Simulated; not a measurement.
# ThP (zincblende): from the first guess to the electronic structure, part 2 of 2

Task: find the zero-pressure cell of ThP (zincblende) and describe its electrons. The start comes from a prototype table, not from a measured structure.

DFT PBE, scalar-relativistic, plane waves, PAW. The steps go on from the part before.

## 11. Bands and density of states at the final cell

input.yaml reads:

```yaml
crystal:
  lattice:
    - [0.0, 3.2188441688, 3.2188441688]
    - [3.2188441688, 0.0, 3.2188441688]
    - [3.2188441688, 3.2188441688, 0.0]
  atoms:
    - { symbol: Th, position: [0.0, 0.0, 0.0] }
    - { symbol: P, position: [0.25, 0.25, 0.25] }
basis:
  ecutwfc: 420
  ecutrho_ratio: 4
kpoints:
  mp_grid: { grid: [10, 10, 10] }
  band_path:
    path:
      - [[0.0, 0.0, 0.0], [-0.5, -0.5, 0.0], [-0.375, -0.375, 0.25]]
      - [[-0.375, 0.0, 0.375], [0.0, 0.0, 0.0], [0.0, 0.0, 0.5], [-0.5, -0.25, 0.25], [-0.5, -0.5, 0.0]]
    npoints: 14
hamiltonian:
  xc: pbe
scf:
  occupations: { method: gaussian, width: 0.05 }
  n_extra_bands: 12
output:
  forces: true
  stress: true
  eigenvalues: true
  populations: true
  hubbard: { sites: [{ species: Th, l: f }] }
  dos: { projected: true, de: 0.02, nscf_kmesh: { grid: [15, 15, 15] } }
  bader: true
  write_density: true
  write_potential: true
  elf: true
  volumetric_format: npy
```

Run with:

```bash
$ dft run input.yaml --threads 2 --pin off --max-ram 3072MiB --backend cpu --events-out ev --progress --plain --runs-dir out
```

Standard output:

```text
Warning: RAYON_NUM_THREADS=2 ignored (pool sized by the plan → 2); use --threads N
Th: projections on atomic orbitals take those of the free atom [Xe 4f14 5d10] 5f0 6s2 6p6 6d2 7s2, of charge +0.00 (hamiltonian.pseudopotentials.projection_atoms); the dataset's partial waves leave at most 9.8e-5 of an orbital's norm unspanned inside its sphere
scf.n_extra_bands = 12 over 9 filled bands (N_el = 17.0): the run solves 21 bands
Engine: dft, aarch64-unknown-linux-gnu
Pseudopotentials: kind: paw
Pseudopotential: Th, paw, valence charge 12, recommended cutoff 420 eV (normal), Th.paw
Pseudopotential: P, paw, valence charge 5, recommended cutoff 420 eV (normal), P.paw
Functional definition: PBE
  parameter kappa = 0.804
  parameter beta = 0.06672455060314922
  exchange = pbe_x(kappa = kappa, mu = beta*pi^2/3)
  correlation = pbe_c(beta = beta)
Crystal: 2 atoms, lattice volume = 66.701 Å³
Basis set: ecut = 420 eV, 1291 PW (Γ), exchange–correlation on 64×64×64 points (8 copies of the dense FFT grid, shifted against one another)
Bands: 21, of which v1, the nominal top of the filled ones, is band 9 counted from 1 (8 counted from 0)
Symmetry: 24 space group operations
Space group: F-43m (ITA 216), of the structure as read, at distance tolerance 4.1e-5 Å
k-points: 47 of 1000 (time reversal used)
Non-local potential: Th, projectors of the file, l = 0: 3, l = 1: 2, l = 2: 2, l = 3: 3
Non-local potential: P, projectors of the file, l = 0: 2, l = 1: 2, l = 2: 2
PAW form: soft (Blöchl's): semilocal exchange-correlation on the pseudo side does not see the compensation charge
PAW one-centre angular grid: Th, 590 points (default); XC on 64 Gauss nodes
PAW one-centre angular grid: P, 110 points (default); XC on 64 Gauss nodes
Initial density: superposition of atomic densities (neutral atoms: chi_scale 0, normalization atom), corrected by the library's trained network
Initial wavefunctions: pseudopotential atomic-orbital guess
Functional: x = pbe(κ = 0.804, μ = 0.2195149727645171), c = pbe(β = 0.06672455060314922)
SCF iter   1: F=—  HF=-13990.856532 eV  |F-HF|=—  |Δ(HF+E_count)|=         —  Δρ=3.78e-3  dr2=1.17e-2  ethr=1.77e-3  ⟨swp⟩=6.0  Hψ=5419  notcnv=0  defer=6
preconditioner: auto → none  [insulator: Δε(μ)=0.051 eV  Ē_g=6.776 eV  σ=0.050 eV  W_gap=0.53  n_scr=14 (ndim 8)  ℏωp=13.6 eV  f_vac=0.000  D(μ)=1.71/eV (n_scr^D=14)  ε∞_Penn≈5.1]
SCF iter   2: F=—  HF=-13990.855287 eV  |F-HF|=—  |Δ(HF+E_count)|=   1.25e-3  Δρ=1.62e-3  dr2=1.99e-3  ethr=6.90e-5  ⟨swp⟩=2.5  Hψ=1852  notcnv=0  defer=147
SCF iter   3: F=—  HF=-13990.855693 eV  |F-HF|=—  |Δ(HF+E_count)|=   4.07e-4  Δρ=2.71e-4  dr2=3.03e-5  ethr=1.17e-5  ⟨swp⟩=2.1  Hψ=1497  notcnv=0  defer=147
SCF iter   4: F=—  HF=-13990.855718 eV  |F-HF|=—  |Δ(HF+E_count)|=   2.50e-5  Δρ=7.09e-5  dr2=1.95e-6  ethr=1.78e-7  ⟨swp⟩=2.3  Hψ=1237  notcnv=0  defer=147
SCF iter   5: F=—  HF=-13990.855721 eV  |F-HF|=—  |Δ(HF+E_count)|=   2.40e-6  Δρ=1.23e-5  dr2=1.19e-7  ethr=1.15e-8  ⟨swp⟩=2.3  Hψ=1126  notcnv=0  defer=147
SCF iter   6: F=-13990.855721 eV  HF=-13990.855721 eV  |F-HF|=2.18e-9  |Δ(HF+E_count)|=   5.79e-8  Δρ=1.73e-6  dr2=1.46e-9  ethr=5.88e-10  ⟨swp⟩=15.0  Hψ=6464  notcnv=0
SCF 1 converged in 6 iterations: F = -13990.855721 eV  dr2 = 1.46e-9
NSCF: frozen V_eff on 86 k-points
NSCF: frozen V_eff on 120 k-points
SCF converged after 6 iterations
Free energy (F): -13990.855721 eV
Harris-Foulkes:  -13990.855721 eV  (|F-HF|=2.18e-9)
Internal energy: -13990.853430 eV  (E = F + TS)
E sigma→0 (E₀):  -13990.854575 eV
Entropy (-TS):   -0.002291 eV (-1.145 meV/atom)
Fermi energy:    9.185766 eV
--- Per-component energies (eV) ---
  E_band       = -71.064958
  E_kinetic    = 293.598023
  E_local      = -604.342259  (includes V_loc(G=0)·N_el)
  E_nonlocal   = 192.054935
  E_hartree    = 168.997574
  E_xc         = -449.381917
  E_vxc        = -236.846566  (∫ρ·V_xc dr)
  E_paw        = -12617.582513  (= ΣΔE_a)
  E_vpaw       = -53.523871  (= ΣTr[D̂ρ^β])
  E_aug_tail   = 0.000003  (compensation charges beyond the density's cutoff)
  E_ewald      = -974.197276
  E_smearing   = -0.002291  (= −TS)
  E_closure    = 0.000000  (closes the sum)
  Σ components = -13990.855721   (vs F -13990.855721, Δ=0.00e0)
--- Forces (eV/Å), atoms counted from 1 ---
  atom   1  Th     0.00000000     0.00000000     0.00000000
  atom   2  P     -0.00000000     0.00000000    -0.00000000
  max |Σ_I F_I| component: 8.33e-17 eV/Å
--- Stress (GPa, compression-positive) ---
       -0.000021       0.000000      -0.000000
       -0.000000      -0.000021       0.000000
       -0.000000       0.000000      -0.000021
  P = ⅓ Tr σ = -0.0000 GPa (-0.000 kbar)
--- Band table (eV; the first three rows and the last of 47) ---
  k-point 0: bands = ["-31.0529", "-8.8688", "-8.8688", "-8.8688", "-1.4289", "5.8225", "5.8225", "5.8225", "8.6752", "10.5177", "10.5177", "10.5177", "10.5868", "10.5868", "11.0200", "11.0200", "11.0200", "12.5577", "15.4134", "15.4134", "15.4134"]
  k-point 1: bands = ["-31.0518", "-8.9146", "-8.8741", "-8.8741", "-1.3362", "5.7343", "5.8744", "5.8744", "8.9085", "10.2882", "10.2882", "10.4950", "10.7343", "10.7343", "11.0218", "11.0836", "11.0836", "12.6562", "15.1527", "15.5452", "15.5452"]
  k-point 2: bands = ["-31.0492", "-9.0300", "-8.8877", "-8.8877", "-1.1035", "5.6300", "6.0060", "6.0060", "9.3649", "10.0804", "10.0804", "10.4488", "10.7996", "10.7996", "11.0264", "11.2200", "11.2200", "12.9655", "14.4708", "15.6268", "15.6268"]
  k-point 46: bands = ["-31.0387", "-9.2665", "-9.0652", "-9.0061", "-0.2192", "5.6380", "6.4085", "7.3195", "8.8790", "9.9322", "10.2666", "10.4784", "10.6782", "10.9624", "11.1873", "11.2336", "11.3895", "12.1267", "13.2727", "14.5150", "16.8456"]
--- Löwdin populations: 2 sites ---
  site symbol       q [e]
     0     Th     11.6656
     1      P      5.2530
  spilling = 0.004790 (of n_electrons = 17.000000)
--- Bader charges: 2 sites ---
  site symbol  charge [e]  shift [e]
     0     Th      1.6826     0.0001
     1      P     -1.6826     0.0001
  estimated error of the sums over rays = 1.9e-4 e
--- Occupation matrices: 1 shell (Löwdin-built; ε = 2.00e-2, provisional) ---
  Th0 f_5F: site group Td (-43m)
  Th0 f_5F -      Tr n = 0.2301  λ = 0.024 0.024 0.024 0.036 0.036 0.036 0.050  [7× z3 0.14 (T1 0.43) T1(0.43)]
  Tr n, λ and their labels are of the run-group-symmetrised matrices; stabiliser: 48 of 48 elements of G0×{1,Θ} (closed), max defect 1.7e-16 at τ = 4.2e-3
```

It took 20 s on 2 threads of Arm Neoverse V1, shared host; peak memory 0.4 GiB.

Result: volume 33.350 Å³/atom, pressure 0.00 GPa, no gap.

Levels next to the Fermi level at the named points, in eV from the Fermi level:

| point | filled | empty |
| --- | --- | --- |
| Γ | -3.36 -3.36 -0.51 | 1.33 1.33 1.33 |
| X | -1.81 -1.81 -0.21 | 0.71 1.15 1.35 |
| U | -2.31 -2.16 -0.41 | 0.94 0.97 1.36 |
| K | -2.31 -2.16 -0.41 | 0.94 0.97 1.36 |
| L | -3.04 -2.88 -2.88 | 0.55 0.86 0.97 |
| W | -3.03 -1.87 -0.32 | 0.75 1.08 1.29 |

Bands that cross the Fermi level on the path (counted from 0), with the number of crossings: 8: 6.

Counts of states by energy window, in eV from the Fermi level:

| from | to | total | Th 5f | Th 6d | P 3p |
| --- | --- | --- | --- | --- | --- |
| -7 | -6 | 0.00 | 0.00 | 0.00 | 0.00 |
| -6 | -5 | 0.00 | 0.00 | 0.00 | 0.00 |
| -5 | -4 | 0.11 | 0.00 | 0.03 | 0.05 |
| -4 | -3 | 2.19 | 0.09 | 0.59 | 1.20 |
| -3 | -2 | 3.37 | 0.19 | 1.00 | 2.03 |
| -2 | -1 | 0.33 | 0.04 | 0.05 | 0.23 |
| -1 | 0 | 0.87 | 0.09 | 0.62 | 0.05 |
| 0 | 1 | 3.19 | 1.45 | 1.32 | 0.13 |
| 1 | 2 | 9.67 | 8.58 | 0.82 | 0.05 |
| 2 | 3 | 4.96 | 2.67 | 1.85 | 0.18 |
| 3 | 4 | 1.18 | 0.31 | 0.43 | 0.17 |

Below -7 eV the file holds 1.8 more states, down to its end at -10 eV.


Axes a, b and c in the maps are those of this run's conventional cell (a, b, c = 6.438, 6.438, 6.438 Å).

Density in a lattice plane of the grid's cell (edges 6.44 and 6.44 Å, at 0.000 of the third edge), which holds Th.

Ten even steps from ' ' (0.02 e/Å³) to '@' (1.55 e/Å³):
```
++##@@%%--..                          ..--%%@@##
@@@@%%++::                              ::++%%@@
**++--::..                              ..::--++
......                                      ....
                                                
                    ..........                  
                ..::--++**++--::..              
                ::++%%@@@@@@%%++::              
              ..--%%@@##++##@@%%--..            
              ..==@@@@==--==@@@@==..            
              ..--%%@@##++##@@%%--..            
                ::++%%@@@@@@%%++::              
                ..::--++**++--::..              
                    ..........                  
                                                
......                                      ....
**++--::..                              ..::--++
@@@@%%++::                              ::++%%@@
++##@@%%--..                          ..--%%@@##
--==@@@@==..                          ..==@@@@==
```
Columns run along the first of these edges and rows up along the second, over one cell in 24 and 20 even steps from the bottom left corner. Atoms in the plane (fractional): Th at (0.00, 0.00), Th at (0.50, 0.50).

ELF in the same plane.

Ten even steps from ' ' (0.03) to '@' (0.84):
```
..--%%@@**::                          ::**@@%%--
%%@@@@%%==..........          ..........==%%@@@@
@@%%**==::::------::..      ..::----::::::==**%%
----::..::--++++==::..      ..::==++++--::..::--
      ..--++**++--..          ..--++**++--..    
    ..::==++++--::..::------::..::--++++==::..  
    ..::------::::==##%%@@%%**==::::------::..  
      ..........==%%@@@@%%@@@@%%==..........    
              ::**@@%%--..--%%@@**::            
              ::##@@**      **@@##::            
              ::**@@%%--..--%%@@**::            
      ..........==%%@@@@%%@@@@%%==..........    
    ..::----::::::==**%%@@%%**==::::------::..  
    ..::==++++--::..::------::..::--++++==::..  
      ..--++**++--..          ..--++**++--..    
----::..::--++++==::..      ..::==++++--::..::--
@@%%**==::::------::..      ..::------::::==##%%
%%@@@@%%==..........          ..........==%%@@@@
..--%%@@**::                          ::**@@%%--
    **@@##::                          ::##@@**  
```
Columns run along the first of these edges and rows up along the second, over one cell in 24 and 20 even steps from the bottom left corner. Atoms in the plane (fractional): Th at (0.00, 0.00), Th at (0.50, 0.50).

Both are smooth fields of the valence electrons: close to the nuclei they are not physical.

Outside the cores ELF peaks at 0.84 in the shell around P, 0.8 Å from P; 0.55 between the atoms, 2.8 Å from Th.

ELF in the plane through atom 1 (Th) and two of its nearest P neighbours, 7.2 Å on a side, that atom in the middle and its first bond to the right.

Values, 10 rows by 13 columns:
```
0.71 0.43 0.16 0.70 0.81 0.82 0.72 0.35 0.10 0.07 0.05 0.04 0.09
0.01 0.75 0.39 0.81 0.10 0.11 0.80 0.57 0.11 0.03 0.04 0.09 0.22
0.78 0.77 0.29 0.80 0.74 0.80 0.77 0.38 0.06 0.07 0.14 0.19 0.23
0.24 0.16 0.20 0.46 0.43 0.36 0.40 0.21 0.07 0.50 0.74 0.77 0.66
0.24 0.41 0.39 0.15 0.45 0.76 0.22 0.76 0.38 0.76 0.48 0.28 0.81
0.27 0.44 0.39 0.14 0.45 0.79 0.25 0.76 0.39 0.76 0.51 0.29 0.81
0.41 0.22 0.16 0.09 0.04 0.22 0.54 0.38 0.15 0.56 0.71 0.58 0.35
0.77 0.37 0.07 0.04 0.05 0.07 0.14 0.25 0.33 0.19 0.21 0.74 0.70
0.80 0.47 0.07 0.03 0.05 0.11 0.26 0.48 0.48 0.18 0.41 0.83 0.01
0.41 0.10 0.05 0.26 0.45 0.45 0.33 0.26 0.24 0.13 0.07 0.43 0.79
```
Atoms in the plane (Å from the middle): P (-0.9, 2.6), Th (0.0, 0.0), P (2.8, 0.0).

## 12. Results

This closing draws on all 2 parts. Changes of volume or cell count from the first structure of part 1.

```
                     quantity                                                                      value
                  space group                                                            F-43m (No. 216)
            conventional cell  a = 6.438 Å, b = 6.438 Å, c = 6.438 Å, α = 90.00°, β = 90.00°, γ = 90.00°
                       volume                                                             33.350 Å³/atom
                     pressure                                                                   0.00 GPa
                          gap                                                               none (metal)
    states at the Fermi level                                                        2.0 per eV per cell
                Bader charges                                                        Th +1.68; P -1.68 e
highest ELF outside the cores                                                   0.84, about 0.8 Å from P
```

Over the 8 runs shown the cell moved from 40.75 to 33.35 Å³/atom, a change of -18.2 %, where the pressure is zero within 0.01 GPa. It comes out metallic; the largest share of the states at the Fermi level is Th 6d (62 % of the projected weight, then Th 5f with 22 %). The Bader partition leaves Th most positive, at +1.68 e. Spin–orbit coupling is left out, though the cell holds Th; in elements this heavy it can shift levels and gaps by tenths of an eV.
